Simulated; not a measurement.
# Cr2Hg: one candidate structure

Where does Cr2Hg go from the start given, cubic Laves (C15) type (Fd-3m, No. 227)?

Program: an electronic-structure code. Level of theory: DFT PBE, scalar-relativistic, plane waves, PAW. These are calculated values, not measurements.

## Step 1: Starting point

The structure is cubic, space group Fd-3m (No. 227). Conventional cell: a = 7.316 Å, b = 7.316 Å, c = 7.316 Å, α = 90.00°, β = 90.00°, γ = 90.00°. Cr (site symmetry -3m) is surrounded by 6 Cr at 2.59 Å. Hg (site symmetry -43m) is surrounded by 12 Cr at 3.03 Å and 4 Hg at 3.17 Å.

Structure file:

```
CELL_PARAMETERS angstrom
0.00000 3.65785 3.65785
3.65785 0.00000 3.65785
3.65785 3.65785 0.00000
ATOMIC_POSITIONS crystal
Cr 0.62500 0.62500 0.62500
Cr 0.12500 0.62500 0.62500
Cr 0.62500 0.62500 0.12500
Cr 0.62500 0.12500 0.62500
Hg 0.00000 0.00000 0.00000
Hg 0.25000 0.25000 0.25000
```

## Step 2: A first look at the start

input.yaml reads:

```yaml
crystal:
  lattice:
    - [0.0, 3.6578471426, 3.6578471426]
    - [3.6578471426, 0.0, 3.6578471426]
    - [3.6578471426, 3.6578471426, 0.0]
  atoms:
    - { symbol: Cr, position: [0.625, 0.625, 0.625], spin: 3.0 }
    - { symbol: Cr, position: [0.125, 0.625, 0.625], spin: 3.0 }
    - { symbol: Cr, position: [0.625, 0.625, 0.125], spin: 3.0 }
    - { symbol: Cr, position: [0.625, 0.125, 0.625], spin: 3.0 }
    - { symbol: Hg, position: [0.0, 0.0, 0.0] }
    - { symbol: Hg, position: [0.25, 0.25, 0.25] }
basis:
  ecutwfc: 420
kpoints:
  mp_grid: { grid: [4, 4, 4] }
hamiltonian:
  xc: pbe
scf:
  occupations: { method: gaussian, width: 0.1 }
  lower_state_search: "off"
output:
  forces: true
  stress: true
  eigenvalues: true
  populations: true
magnetization:
  spin_polarized: true
```

On the command line:

```bash
$ dft run input.yaml --threads 1 --pin off --max-ram 2560MiB --backend cpu --events-out ev --progress --plain --runs-dir out
```

The program printed, cut to the lines that bear on the results:

```text
Warning: RAYON_NUM_THREADS=1 ignored (pool sized by the plan → 1); use --threads N
[...]
Pseudopotentials: kind: paw
Pseudopotential: Cr, paw, valence charge 14, recommended cutoff 420 eV (normal), Cr.paw
Pseudopotential: Hg, paw, valence charge 20, recommended cutoff 420 eV (normal), Hg.paw
Functional definition: PBE
[...]
Crystal: 6 atoms, lattice volume = 97.883 Å³
Basis set: ecut = 420 eV, 1917 PW (Γ), exchange–correlation on 72×72×72 points (8 copies of the dense FFT grid, shifted against one another)
Bands: 65, of which v1, the nominal top of the filled ones, is band 48 counted from 1 (47 counted from 0)
Symmetry: 48 space group operations
Space group: Fd-3m (ITA 227), of the structure as read, at distance tolerance 4.6e-5 Å
Magnetic group: BNS 227.128 (UNI 1630), of the structure as read, at distance tolerance 4.6e-5 Å
k-points: 8 of 64
[...]
Starting moments: Σ|m| = 12 μB on 4 of 6 sites
[...]
SCF iter   1: F=—  HF=-41135.738472 eV  |F-HF|=—  |Δ(HF+E_count)|=         —  Δρ=1.24e-1 (↑1.24e-1 ↓4.88e-2)  dr2=1.53e1  dr2_m=4.12e0  M=6.918 μB ∫|m|=7.115 μB  β_m=0.30  ethr=3.10e-3  ⟨swp⟩=4.4  Hψ=3038  notcnv=0  defer=1
[...]
spin=Collinear: Kerker preconditioning applied to the charge; magnetization (m = ρ↑ − ρ↓) channel mixes plain (no charge-response kernel on spin).
[...]
SCF converged after 16 iterations
Magnetization: 1.4760 μB (48.7380 up, 47.2620 down)
Absolute magnetization: 1.4938 μB (∫|ρ↑−ρ↓|, with the PAW one-centre terms)
Spin contamination: 0.0087 ħ² per cell (⟨S²⟩ above its minimum at these occupations)
Per-site moments (μB) at R_I (Å): [(0.3173766959113754, 1.066926514118972), (0.31737669591137574, 1.066926514118972), (0.3173766959113758, 1.066926514118972), (0.3173766959113754, 1.066926514118972), (0.016173994407766727, 1.2510822340992755), (0.01617399440776707, 1.2510822340992755)]
Free energy (F): -41133.424304 eV
[...]
E sigma→0 (E₀):  -41133.399936 eV
Entropy (-TS):   -0.048735 eV (-8.123 meV/atom)
Fermi energy:    16.422422 eV
[...]
--- Forces (eV/Å), atoms counted from 1 ---
  atom   1  Cr     0.00000000    -0.00000000     0.00000000
  atom   2  Cr     0.00000000     0.00000000     0.00000000
  atom   3  Cr     0.00000000    -0.00000000    -0.00000000
  atom   4  Cr     0.00000000    -0.00000000     0.00000000
  atom   5  Hg    -0.00000000     0.00000000    -0.00000000
  atom   6  Hg    -0.00000000     0.00000000    -0.00000000
[...]
--- Stress (GPa, compression-positive) ---
      -13.727619      -0.000000      -0.000000
        0.000000     -13.727619       0.000000
       -0.000000       0.000000     -13.727619
  P = ⅓ Tr σ = -13.7276 GPa (-137.276 kbar)
--- Band table (eV; the first three rows and the last of 16) ---
[...]
--- Löwdin populations: 6 sites ---
  site symbol       q [e]    m [muB]
     0     Cr     14.2265     0.3609
     1     Cr     14.2265     0.3609
     2     Cr     14.2265     0.3609
     3     Cr     14.2265     0.3609
     4     Hg     19.0469     0.0100
     5     Hg     19.0469     0.0100
  spilling = 0.010419 (of n_electrons = 96.000000)
```

It took 21 s on 1 thread of Arm Neoverse N1, shared host; peak memory 0.41 GiB.

Site by site:

| atom | moment in the atom's sphere (μB) | Löwdin electrons |
| --- | --- | --- |
| Cr1 | 0.32 | 14.23 |
| Cr2 | 0.32 | 14.23 |
| Cr3 | 0.32 | 14.23 |
| Cr4 | 0.32 | 14.23 |
| Hg5 | 0.02 | 19.05 |
| Hg6 | 0.02 | 19.05 |

The Löwdin counts miss 1.00 of the 96 electrons, which the atomic orbitals do not span, so they are no charges.

From the probe: pressure -13.7 GPa, largest force 0.00 eV/Å, gap on this mesh none (metal). Stress or forces are large, so a loose relaxation on a coarse mesh comes first.

## Step 3: Rough relaxation on the coarse mesh

input.yaml reads:

```yaml
crystal:
  lattice:
    - [0.0, 3.6578471426, 3.6578471426]
    - [3.6578471426, 0.0, 3.6578471426]
    - [3.6578471426, 3.6578471426, 0.0]
  atoms:
    - { symbol: Cr, position: [0.625, 0.625, 0.625], spin: 0.35 }
    - { symbol: Cr, position: [0.125, 0.625, 0.625], spin: 0.35 }
    - { symbol: Cr, position: [0.625, 0.625, 0.125], spin: 0.35 }
    - { symbol: Cr, position: [0.625, 0.125, 0.625], spin: 0.35 }
    - { symbol: Hg, position: [0.0, 0.0, 0.0] }
    - { symbol: Hg, position: [0.25, 0.25, 0.25] }
basis:
  ecutwfc: 420
kpoints:
  mp_grid: { grid: [4, 4, 4] }
hamiltonian:
  xc: pbe
scf:
  occupations: { method: gaussian, width: 0.1 }
  lower_state_search: "off"
output:
  forces: true
  stress: true
  eigenvalues: true
  populations: true
magnetization:
  spin_polarized: true
relax:
  adjacent_minimum: "off"
  f_tol: 0.04
  max_steps: 70
  cell: { stress_tol: 0.4 }
```

On the command line:

```bash
$ dft run input.yaml --threads 1 --pin off --max-ram 2560MiB --backend cpu --events-out ev --progress --plain --runs-dir out
```

The program printed:

```text
Warning: RAYON_NUM_THREADS=1 ignored (pool sized by the plan → 1); use --threads N
Engine: dft, aarch64-unknown-linux-gnu
Pseudopotentials: kind: paw
Pseudopotential: Cr, paw, valence charge 14, recommended cutoff 420 eV (normal), Cr.paw
Pseudopotential: Hg, paw, valence charge 20, recommended cutoff 420 eV (normal), Hg.paw
Functional definition: PBE
  parameter kappa = 0.804
  parameter beta = 0.06672455060314922
  exchange = pbe_x(kappa = kappa, mu = beta*pi^2/3)
  correlation = pbe_c(beta = beta)
Crystal: 6 atoms, lattice volume = 97.883 Å³
Basis set: ecut = 420 eV, 1917 PW (Γ), exchange–correlation on 72×72×72 points (8 copies of the dense FFT grid, shifted against one another)
Bands: 59, of which v1, the nominal top of the filled ones, is band 48 counted from 1 (47 counted from 0)
Symmetry: 48 space group operations
Space group: Fd-3m (ITA 227), of the structure as read, at distance tolerance 4.6e-5 Å
Magnetic group: BNS 227.128 (UNI 1630), of the structure as read, at distance tolerance 4.6e-5 Å
k-points: 8 of 64
Non-local potential: Cr, projectors of the file, l = 0: 3, l = 1: 2, l = 2: 3, l = 3: 1
Non-local potential: Hg, projectors of the file, l = 0: 3, l = 1: 2, l = 2: 2, l = 3: 1
PAW form: soft (Blöchl's): semilocal exchange-correlation on the pseudo side does not see the compensation charge
PAW one-centre angular grid: Cr, 590 points (default); XC on 64 Gauss nodes
PAW one-centre angular grid: Hg, 590 points (default); XC on 64 Gauss nodes
Initial density: superposition of atomic densities (chi_scale 0.1, normalization cell)
Starting moments: Σ|m| = 1.4 μB on 4 of 6 sites
Initial wavefunctions: pseudopotential atomic-orbital guess
Functional: x = pbe(κ = 0.804, μ = 0.2195149727645171), c = pbe(β = 0.06672455060314922)
SCF iter   1: F=—  HF=-41138.785602 eV  |F-HF|=—  |Δ(HF+E_count)|=         —  Δρ=8.88e-2 (↑8.88e-2 ↓6.81e-2)  dr2=2.07e1  dr2_m=1.48e-1  M=0.807 μB ∫|m|=0.819 μB  β_m=0.30  ethr=3.10e-3  ⟨swp⟩=3.8  Hψ=2663  notcnv=0
preconditioner: auto → Kerker (q_TF=auto, 2.719 Å⁻¹)  [metal: Δε(μ)=0.048 eV  Ē_g=5.689 eV  σ=0.100 eV  W_gap=0.26  n_scr=26 (ndim 8)  ℏωp=26.0 eV  f_vac=0.000  D(μ)=5.73/eV (n_scr^D=58)]
spin=Collinear: Kerker preconditioning applied to the charge; magnetization (m = ρ↑ − ρ↓) channel mixes plain (no charge-response kernel on spin).
SCF iter   2: F=—  HF=-41135.134690 eV  |F-HF|=—  |Δ(HF+E_count)|=    3.65e0  Δρ=3.96e-2 (↑3.96e-2 ↓3.43e-2)  dr2=5.82e0  dr2_m=3.19e-2  M=1.015 μB ∫|m|=1.021 μB  β_m=0.30  ethr=3.10e-3  ⟨swp⟩=2.3  Hψ=1803  notcnv=0  defer=40
SCF iter   3: F=—  HF=-41133.976390 eV  |F-HF|=—  |Δ(HF+E_count)|=    1.16e0  Δρ=1.85e-2 (↑1.71e-2 ↓1.85e-2)  dr2=1.97e0  dr2_m=7.75e-3  M=1.101 μB ∫|m|=1.110 μB  β_m=0.30  ethr=3.10e-3  ⟨swp⟩=2.2  Hψ=1392  notcnv=0  defer=40
SCF iter   4: F=—  HF=-41133.452553 eV  |F-HF|=—  |Δ(HF+E_count)|=   5.24e-1  Δρ=7.69e-3 (↑7.69e-3 ↓6.79e-3)  dr2=1.69e-1  dr2_m=3.54e-3  M=1.185 μB ∫|m|=1.191 μB  β_m=1.00  ethr=2.05e-3  ⟨swp⟩=2.2  Hψ=1572  notcnv=0  defer=37
SCF iter   5: F=—  HF=-41133.437913 eV  |F-HF|=—  |Δ(HF+E_count)|=   1.46e-2  Δρ=6.69e-3 (↑6.69e-3 ↓4.05e-3)  dr2=9.98e-2  dr2_m=3.73e-3  M=1.314 μB ∫|m|=1.321 μB  β_m=1.00  ethr=1.76e-4  ⟨swp⟩=2.1  Hψ=1460  notcnv=0  defer=37
SCF iter   6: F=—  HF=-41133.420930 eV  |F-HF|=—  |Δ(HF+E_count)|=   1.70e-2  Δρ=1.60e-3 (↑1.28e-3 ↓1.60e-3)  dr2=3.81e-3  dr2_m=1.62e-4  M=1.346 μB ∫|m|=1.356 μB  β_m=1.00  ethr=1.04e-4  ⟨swp⟩=2.0  Hψ=1718  notcnv=0  defer=37
SCF iter   7: F=—  HF=-41133.421518 eV  |F-HF|=—  |Δ(HF+E_count)|=   5.88e-4  Δρ=1.60e-3 (↑1.60e-3 ↓7.99e-4)  dr2=3.88e-3  dr2_m=4.44e-4  M=1.388 μB ∫|m|=1.398 μB  β_m=1.00  ethr=3.96e-6  ⟨swp⟩=2.0  Hψ=1619  notcnv=0  defer=37
SCF iter   8: F=—  HF=-41133.422484 eV  |F-HF|=—  |Δ(HF+E_count)|=   9.66e-4  Δρ=4.28e-4 (↑3.27e-4 ↓4.28e-4)  dr2=1.46e-4  dr2_m=6.58e-5  M=1.403 μB ∫|m|=1.414 μB  β_m=1.00  ethr=3.96e-6  ⟨swp⟩=2.8  Hψ=1582  notcnv=0  defer=37
SCF iter   9: F=—  HF=-41133.423002 eV  |F-HF|=—  |Δ(HF+E_count)|=   5.19e-4  Δρ=3.90e-4 (↑3.90e-4 ↓2.32e-4)  dr2=6.36e-5  dr2_m=6.62e-5  M=1.417 μB ∫|m|=1.429 μB  β_m=0.30  ethr=1.52e-7  ⟨swp⟩=2.1  Hψ=1274  notcnv=0  defer=37
Mixer restart at iter 9: flushing history
spin-set hold released at iteration 9 (site moments contracting): the magnetisation degrees of freedom join the quasi-Newton model from the next iteration; the mixer history was flushed
SCF iter  10: F=—  HF=-41133.423499 eV  |F-HF|=—  |Δ(HF+E_count)|=   4.97e-4  Δρ=3.71e-4 (↑3.36e-4 ↓3.71e-4)  dr2=4.27e-5  dr2_m=9.94e-5  M=1.424 μB ∫|m|=1.437 μB  β_m=0.65  ethr=6.62e-8  ⟨swp⟩=2.0  Hψ=1532  notcnv=0  defer=37
SCF iter  11: F=—  HF=-41133.424274 eV  |F-HF|=—  |Δ(HF+E_count)|=   7.75e-4  Δρ=7.50e-4 (↑7.50e-4 ↓1.90e-4)  dr2=3.84e-4  dr2_m=1.67e-4  M=1.454 μB ∫|m|=1.469 μB  β_m=0.66  ethr=4.45e-8  ⟨swp⟩=2.2  Hψ=1667  notcnv=0  defer=37
SCF iter  12: F=—  HF=-41133.424268 eV  |F-HF|=—  |Δ(HF+E_count)|=   6.40e-6  Δρ=2.91e-4 (↑2.91e-4 ↓2.40e-4)  dr2=4.40e-6  dr2_m=6.24e-5  M=1.465 μB ∫|m|=1.481 μB  β_m=0.83  ethr=4.45e-8  ⟨swp⟩=2.2  Hψ=1687  notcnv=0  defer=37
SCF iter  13: F=—  HF=-41133.424304 eV  |F-HF|=—  |Δ(HF+E_count)|=   3.57e-5  Δρ=3.27e-5 (↑1.75e-5 ↓3.27e-5)  dr2=1.74e-6  dr2_m=1.28e-7  M=1.475 μB ∫|m|=1.492 μB  β_m=0.83  ethr=4.59e-9  ⟨swp⟩=2.2  Hψ=1679  notcnv=0  defer=37
SCF iter  14: F=—  HF=-41133.424304 eV  |F-HF|=—  |Δ(HF+E_count)|=   3.56e-7  Δρ=1.54e-5 (↑9.10e-6 ↓1.54e-5)  dr2=5.62e-7  dr2_m=1.78e-8  M=1.476 μB ∫|m|=1.493 μB  β_m=0.92  ethr=1.81e-9  ⟨swp⟩=2.2  Hψ=1209  notcnv=0  defer=37
iter 15 did not close the SCF: its close was put off for a magnetic moment that had not settled (scf_convergence_deferred on its scf_iter line)
SCF iter  15: F=-41133.424304 eV  HF=-41133.424304 eV  |F-HF|=4.72e-9  |Δ(HF+E_count)|=   3.27e-8  Δρ=2.45e-6 (↑2.45e-6 ↓1.07e-6)  dr2=7.77e-9  dr2_m=1.22e-9  M=1.476 μB ∫|m|=1.493 μB  β_m=0.90  ethr=1.04e-10  ⟨swp⟩=6.8  Hψ=3391  notcnv=0
iter 16 did not close the SCF: its close was put off until two iterations running show no level that it waits for move by more than its bar (scf_convergence_deferred on its scf_iter line)
SCF iter  16: F=-41133.424304 eV  HF=-41133.424304 eV  |F-HF|=9.17e-10  |Δ(HF+E_count)|=   1.32e-9  Δρ=1.30e-6 (↑1.30e-6 ↓5.62e-7)  dr2=2.00e-9  dr2_m=2.27e-10  M=1.476 μB ∫|m|=1.493 μB  β_m=0.95  ethr=8.09e-12  ⟨swp⟩=1.2  Hψ=2396  notcnv=0
SCF iter  17: F=-41133.424304 eV  HF=-41133.424304 eV  |F-HF|=1.53e-10  |Δ(HF+E_count)|=  5.09e-11  Δρ=4.05e-7 (↑4.05e-7 ↓1.91e-7)  dr2=2.10e-10  dr2_m=1.85e-11  M=1.476 μB ∫|m|=1.493 μB  ethr=2.08e-12  ⟨swp⟩=1.0  Hψ=2008  notcnv=0
SCF 1 converged in 17 iterations: F = -41133.424304 eV  dr2 = 2.10e-10
relax step   1: F+E_penalty+E_count = -41133.42430387 eV  Δ(F+E_penalty+E_count) = +0.000e0 eV  max|allowed force component| = 3.469e-18 eV/Å  Δτ_max = 0.0000 Å  P = -13.728 GPa  Ω = 97.883 Å³  (17 SCF iters, dr2 threshold 1.00e-7 eV, accepted)
[... 22 lines left out ...]
relax step   2: F+E_penalty+E_count = -41133.81953293 eV  Δ(F+E_penalty+E_count) = -3.952e-1 eV  max|allowed force component| = 4.318e-17 eV/Å  Δτ_max = 0.0000 Å  P = +7.999 GPa  Ω = 83.965 Å³  energy of the carried Pulay correction = +5.042e-3 eV  (10 SCF iters, dr2 threshold 6.00e-7 eV, accepted)
[... 15 lines left out ...]
relax step   3: F+E_penalty+E_count = -41133.90476485 eV  Δ(F+E_penalty+E_count) = -8.523e-2 eV  max|allowed force component| = 3.855e-17 eV/Å  Δτ_max = 0.0000 Å  P = -1.510 GPa  Ω = 88.602 Å³  energy of the carried Pulay correction = +3.278e-3 eV  (8 SCF iters, dr2 threshold 6.00e-7 eV, accepted)
[... 12 lines left out ...]
relax step   4: F+E_penalty+E_count = -41133.90905158 eV  Δ(F+E_penalty+E_count) = -4.287e-3 eV  max|allowed force component| = 2.178e-17 eV/Å  Δτ_max = 0.0000 Å  P = -0.031 GPa  Ω = 87.782 Å³  energy of the carried Pulay correction = +3.584e-3 eV  (6 SCF iters, dr2 threshold 6.00e-7 eV, accepted)
[... 11 lines left out ...]
relax step   5: F+E_penalty+E_count = -41133.90528955 eV  Δ(F+E_penalty+E_count) = +3.762e-3 eV  max|allowed force component| = 2.294e-17 eV/Å  Δτ_max = 0.0000 Å  P = -0.011 GPa  Ω = 87.782 Å³  stress off target by 1.11e-2 GPa  SCF on the basis re-selected at this cell (its energy is not comparable with the rows above)  (6 SCF iters)
basis re-selected at this cell: Δ(F+E_penalty+E_count) = +3.762e-3 eV, ΔP = +0.020 GPa vs the last step (what re-selecting the basis moved, of the pressure what is left beyond the Pulay correction that the steps carried, after the strain that the cell walked since its last selection, with what the two solves' SCF thresholds leave and, on support functions, any second-order correction that the steps lacked; it is no measure of the basis error at this ecutwfc). This SCF's stress stands 1.11e-2 GPa from its target on what of the cell is left free (relax.cell.stress_tol is 4.00e-1 GPa) and its largest allowed force component is 2.29e-17 eV/Å (relax.f_tol is 4.00e-2 eV/Å): within both
SCF converged after 6 iterations
Magnetization: 1.4346 μB (48.7173 up, 47.2827 down)
Absolute magnetization: 1.4381 μB (∫|ρ↑−ρ↓|, with the PAW one-centre terms)
Spin contamination: 0.0052 ħ² per cell (⟨S²⟩ above its minimum at these occupations)
Per-site moments (μB) at R_I (Å): [(0.2939535945713588, 1.0288855462743145), (0.29395359457135894, 1.0288855462743145), (0.2939535945713588, 1.0288855462743145), (0.2939535945713592, 1.0288855462743145), (0.026515672891662914, 1.2064752453248964), (0.026515672891662685, 1.2064752453248964)]
Free energy (F): -41133.905290 eV
Harris-Foulkes:  -41133.905290 eV  (|F-HF|=1.31e-10)
Internal energy: -41133.857306 eV  (E = F + TS)
E sigma→0 (E₀):  -41133.881298 eV
Entropy (-TS):   -0.047984 eV (-7.997 meV/atom)
Fermi energy:    18.851866 eV
--- Per-component energies (eV) ---
  E_band       = -1245.271263
  E_kinetic    = 2581.863589
  E_local      = -9250.829876  (includes V_loc(G=0)·N_el)
  E_nonlocal   = 460.877864
  E_hartree    = 4020.822595
  E_xc         = -1001.076226
  E_vxc        = -1239.601008  (∫ρ·V_xc dr)
  E_paw        = -24668.371725  (= ΣΔE_a)
  E_vpaw       = -1839.230796  (= ΣTr[D̂ρ^β])
  E_aug_tail   = 0.003632  (compensation charges beyond the density's cutoff)
  E_ewald      = -13277.147159
  E_smearing   = -0.047984  (= −TS)
  E_closure    = 0.000000  (closes the sum)
  Σ components = -41133.905290   (vs F -41133.905290, Δ=0.00e0)
--- Forces (eV/Å), atoms counted from 1 ---
  atom   1  Cr     0.00000000     0.00000000    -0.00000000
  atom   2  Cr     0.00000000     0.00000000    -0.00000000
  atom   3  Cr     0.00000000     0.00000000     0.00000000
  atom   4  Cr     0.00000000     0.00000000    -0.00000000
  atom   5  Hg     0.00000000     0.00000000     0.00000000
  atom   6  Hg    -0.00000000    -0.00000000    -0.00000000
  max |Σ_I F_I| component: 1.62e-17 eV/Å
--- Stress (GPa, compression-positive) ---
       -0.011140       0.000000       0.000000
        0.000000      -0.011140       0.000000
       -0.000000      -0.000000      -0.011140
  P = ⅓ Tr σ = -0.0111 GPa (-0.111 kbar)
--- Band table (eV; the first three rows and the last of 16) ---
  k-point 0 ↑: bands = ["-96.7539", "-96.7520", "-52.9705", "-52.8143", "-52.8143", "-52.8143", "-45.1901", "-45.1901", "-45.1901", "-45.1689", "-45.1689", "-45.1689", "-24.6935", "-24.4906", "-24.4906", "-24.4906", "-24.4167", "-24.4167", "-24.1056", "-24.1056", "-24.1056", "-23.8025", "-23.8025", "-23.8025", "9.1231", "10.6858", "10.6858", "10.6982", "10.6982", "10.6982", "11.5035", "11.5035", "11.5035", "11.7620", "11.7620", "14.3311", "15.5686", "15.5686", "15.5686", "16.4736", "16.4736", "16.4736", "17.0058", "17.0058", "18.3017", "19.4857", "19.4857", "19.4857", "19.8804", "19.8804", "19.9023", "19.9023", "19.9023", "20.5657", "20.5657", "20.5657", "21.3878", "21.3878", "21.3878"]
[... 3 lines left out ...]
--- Relaxed structure (4 steps of the walk, 4 accepted, 1 SCFs on fresh bases) ---
  F+E_penalty+E_count = -41133.90528955 eV   max|allowed force component| = 2.294e-17 eV/Å   (the final SCF, on the basis selected at the relaxed cell)
  cell:  # Å, volume = 87.7818 Å³
    - [2.675070348084837e-34, 3.5274276210200908, 3.5274276210200903]
    - [3.5274276210200903, 1.8789184063155963e-34, 3.5274276210200903]
    - [3.5274276210200903, 3.5274276210200908, 2.2292252643918218e-35]
  atoms:
    - { symbol: Cr, position: [0.6249999999999998, 0.625, 0.6249999999999997] }
    - { symbol: Cr, position: [0.1250000000000001, 0.6249999999999999, 0.6249999999999999] }
    - { symbol: Cr, position: [0.6249999999999999, 0.6249999999999999, 0.1250000000000001] }
    - { symbol: Cr, position: [0.6249999999999998, 0.12500000000000022, 0.6249999999999998] }
    - { symbol: Hg, position: [-4.502329360842099e-34, 2.2766737095633327e-35, 3.980836823303978e-34] }
    - { symbol: Hg, position: [0.24999999999999997, 0.24999999999999997, 0.24999999999999997] }
--- Löwdin populations: 6 sites ---
  site symbol       q [e]    m [muB]
     0     Cr     14.2612     0.3429
     1     Cr     14.2612     0.3429
     2     Cr     14.2612     0.3429
     3     Cr     14.2612     0.3429
     4     Hg     18.9802     0.0172
     5     Hg     18.9802     0.0172
  spilling = 0.010361 (of n_electrons = 96.000000)
```

It took 68 s on 1 thread of Arm Neoverse N1, shared host; peak memory 0.43 GiB.

Step by step:

| step | energy from step 1 (eV/cell) | largest force component (eV/Å) | pressure (GPa) | volume (Å³) |
| --- | --- | --- | --- | --- |
| 1 | 0.0000 | 0.0000 | -13.73 | 97.88 |
| 2 | -0.3952 | 0.0000 | 8.00 | 83.96 |
| 3 | -0.4805 | 0.0000 | -1.51 | 88.60 |
| 4 | -0.4847 | 0.0000 | -0.03 | 87.78 |
| 5 | -0.4810 | 0.0000 | -0.01 | 87.78 |

Step 1 is the start. Step 5 repeats the geometry before it on a plane-wave basis chosen anew for that cell, so its energy need not be comparable with the rows above.

Lengths and angles in the start's conventional setting:

|  | before | after | change |
| --- | --- | --- | --- |
| a (Å) | 7.316 | 7.055 | -3.6 % |
| b (Å) | 7.316 | 7.055 | -3.6 % |
| c (Å) | 7.316 | 7.055 | -3.6 % |
| volume (Å³/atom) | 16.31 | 14.63 | -10.3 % |
| shortest distance (Å) | 2.586 | 2.494 | -3.6 % |
| space group (0.01 Å) | Fd-3m | Fd-3m | same |

Forces and stress were held to the start's 48 operations: a distortion of lower symmetry was not tested.

Per atom:

| atom | moment in the atom's sphere (μB) | Löwdin electrons |
| --- | --- | --- |
| Cr1 | 0.29 | 14.26 |
| Cr2 | 0.29 | 14.26 |
| Cr3 | 0.29 | 14.26 |
| Cr4 | 0.29 | 14.26 |
| Hg5 | 0.03 | 18.98 |
| Hg6 | 0.03 | 18.98 |

The Löwdin counts miss 0.99 of the 96 electrons, which the atomic orbitals do not span, so they are no charges.

(Part 1 of 2 ends here.)
